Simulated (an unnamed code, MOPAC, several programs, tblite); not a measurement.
Energy against volume for LaAl₂N₃, ordered on the rocksalt lattice (I4/mmm) with 6 atoms a cell, at fixed shape and fractional coordinates, computed by several methods (PBE and r2SCAN, where shown, with plane waves in the unnamed code); the cell shown is that of r2SCAN. With free coordinates or axes held, a curve is too stiff, and on another method's shape its minimum isn't the method's own volume. Space group I4/mmm (No. 139), tetragonal; a = 3.452 Å, c = 12.865 Å in the conventional setting, 12.77 Å³ an atom. La is surrounded by 6 N at 2.36–2.44 Å; N is surrounded by 1 Al at 1.85 Å and 1 La at 2.36 Å; Al is surrounded by 2 N at 1.85–2.22 Å; N is surrounded by 2 Al at 2.22 Å and 4 La at 2.44 Å. Spin-unpolarised throughout. Whether this structure exists isn't addressed. Energies count from each curve's lowest point; fits are third-order Birch-Murnaghan.

```cif
data_structure
_symmetry_space_group_name_H-M 'I4/mmm'
_symmetry_Int_Tables_number 139
_cell_length_a 3.4515
_cell_length_b 3.4515
_cell_length_c 12.8646
_cell_angle_alpha 90.000
_cell_angle_beta 90.000
_cell_angle_gamma 90.000
_cell_volume 153.26
loop_
_atom_site_label
_atom_site_type_symbol
_atom_site_symmetry_multiplicity
_atom_site_Wyckoff_symbol
_atom_site_fract_x
_atom_site_fract_y
_atom_site_fract_z
_atom_site_occupancy
La1 La 2 a 0.00000 0.00000 0.00000 1
N1 N 4 e 0.50000 0.50000 0.31625 1
Al1 Al 4 e 0.00000 0.00000 0.32760 1
N2 N 2 b 0.50000 0.50000 0.00000 1
```

PM7 (MOPAC), on the shape of the cell shown, as a cluster of 108 atoms at the zone centre:
```tsv
V (Å³/atom)	E (meV/atom)
11.239	0.00
12.005	275.19
12.771	617.30
13.538	995.01
14.304	1385.50
```
The lowest point is an end point, so the minimum isn't bracketed.

Problem. PBE, on the shape of its own relaxed cell, gives
```csv
V (Å³/atom),E (meV/atom)
12.183,25.71
12.572,6.15
12.961,0.00
13.350,5.48
13.739,20.81
```
What equilibrium volume and bulk modulus follow?

Solution. V₀ = 12.96 Å³ an atom and B₀ = 158 GPa.

GFN1-xTB (tblite), on the shape of the cell shown, as a cluster of 108 atoms at the zone centre:
```tsv
V (Å³/atom)	E (meV/atom)
11.239	0.00
12.005	250.71
12.771	395.40
13.538	503.46
14.304	596.16
```
This method gives a far smaller gap than DFT in a full basis, or none.
The lowest point is an end point, so the minimum isn't bracketed.

light PBE (260 eV, its own mesh), on the shape of the cell shown:
```tsv
V (Å³/atom)	E (meV/atom)
11.750	75.58
12.260	31.24
12.771	0.00
13.282	1.65
13.793	11.89
14.304	43.24
```
The points scatter about a smooth fit, as a low cutoff and a light mesh can make them, so no fit is quoted.

Problem. r2SCAN, on the shape of its own relaxed cell, gives

| V (Å³/atom) | E (meV/atom) |
| --- | --- |
| 12.005 | 27.39 |
| 12.388 | 6.49 |
| 12.771 | 0.00 |
| 13.154 | 5.86 |
| 13.538 | 22.29 |

What equilibrium volume and bulk modulus follow?

Solution. V₀ = 12.77 Å³ an atom and B₀ = 172 GPa.

The runs are scalar-relativistic, without spin-orbit coupling.

Wall time of the runs, where recorded: PBE single point in the unnamed code (11 runs, 6 atoms), 0.53 to 2.6 s each on 2 threads; r2SCAN single point in the unnamed code (5 runs, 6 atoms), 6.1 to 6.9 s each on 2 threads. They ran on Arm Neoverse V2. The hosts were shared with other jobs. The unnamed code was a development build.
